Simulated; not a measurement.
Debugging a rigid scan of one bond angle of BrFHOSi, SMILES O[Si](F)Br (unnamed code through its Python package).

The cells in order, each with its output:

```python
import dft as az
from ase import Atoms
```

```python
atoms = Atoms(["O", "Si", "F", "Br", "H"], positions=[
    (-0.8634, 0.5848, 0.6268),
    (0.5867, -0.0667, 0.486),
    (0.3006, -1.6293, 0.2517),
    (1.5829, 0.7513, -1.3633),
    (-1.5568, 0.2862, -0.0426),
])
```

```python
# relax first, so that the scan starts from a minimum
first = az.Crystal.molecule_from_ase(atoms).calculation()
first = first.basis(gaussian="def2-SVP")
first = first.functional("CAM-B3LYP")
first = first.spin("collinear", total=1)
first = first.charge(0.5)
first = first.relax(force_tolerance=0.02, max_steps=30)
atoms.positions = first.run(threads=1, pin="off").report["positions_ang"]
```

    Traceback (most recent call last):
      File "<cell 3>", line 8, in <module>
        atoms.positions = first.run(threads=1, pin="off").report["positions_ang"]
                          ~~~~~~~~~^^^^^^^^^^^^^^^^^^^^^^
      ...
    dft.RefusalError: invalid value for `total_charge`: a molecule in open space takes a whole number

Why does it end like this?

The fault: a molecule's charge must be whole. The correction:

```diff
--- before
+++ after
@@
 first = first.spin("collinear", total=1)
-first = first.charge(0.5)
-first = first.relax(force_tolerance=0.02, max_steps=30)
+first = first.relax(force_tolerance=0.02, max_steps=80)
 atoms.positions = first.run(threads=1, pin="off").report["positions_ang"]
@@
         .spin("collinear", total=1)
-        .charge(0.5)
     )
```

Notebook, run cell by cell (the value of a cell's last expression is shown):

(earlier cells as before)

In [3]:
```python
# relax first, so that the scan starts from a minimum
first = az.Crystal.molecule_from_ase(atoms).calculation()
first = first.basis(gaussian="def2-SVP")
first = first.functional("CAM-B3LYP")
first = first.spin("collinear", total=1)
first = first.relax(force_tolerance=0.02, max_steps=80)
atoms.positions = first.run(threads=1, pin="off").report["positions_ang"]
```

In [4]:
```python
rows = []
for angle in [85, 95, 105, 115, 125, 140, 160]:
    bent = atoms.copy()
    bent.set_angle(1, 0, 4, angle, indices=[4])
    calc = (
        az.Crystal.molecule_from_ase(bent).calculation()
        .basis(gaussian="def2-SVP")
        .functional("CAM-B3LYP")
        .spin("collinear", total=1)
    )
    rows.append((angle, calc.run(threads=1, pin="off").report["free_energy_ev"]))
floor = min(e for _, e in rows)
for angle, e in rows:
    print(f"angle Si1-O0-H4 = {angle:3d} deg   {1000 * (e - floor):9.1f} meV")
```
```text
angle Si1-O0-H4 =  85 deg       475.7 meV
angle Si1-O0-H4 =  95 deg       200.2 meV
angle Si1-O0-H4 = 105 deg        54.6 meV
angle Si1-O0-H4 = 115 deg         0.0 meV
angle Si1-O0-H4 = 125 deg         7.2 meV
angle Si1-O0-H4 = 140 deg        83.8 meV
angle Si1-O0-H4 = 160 deg       210.3 meV
```

Caveats:
- The scan is rigid, and the energies are electronic, in a modest basis. The zero is the lowest point of the grid, which needn't be the minimum.
- Run time: 3.3 min on 1 thread of Arm Neoverse V1, on a shared host, peak memory 0.36 GiB.
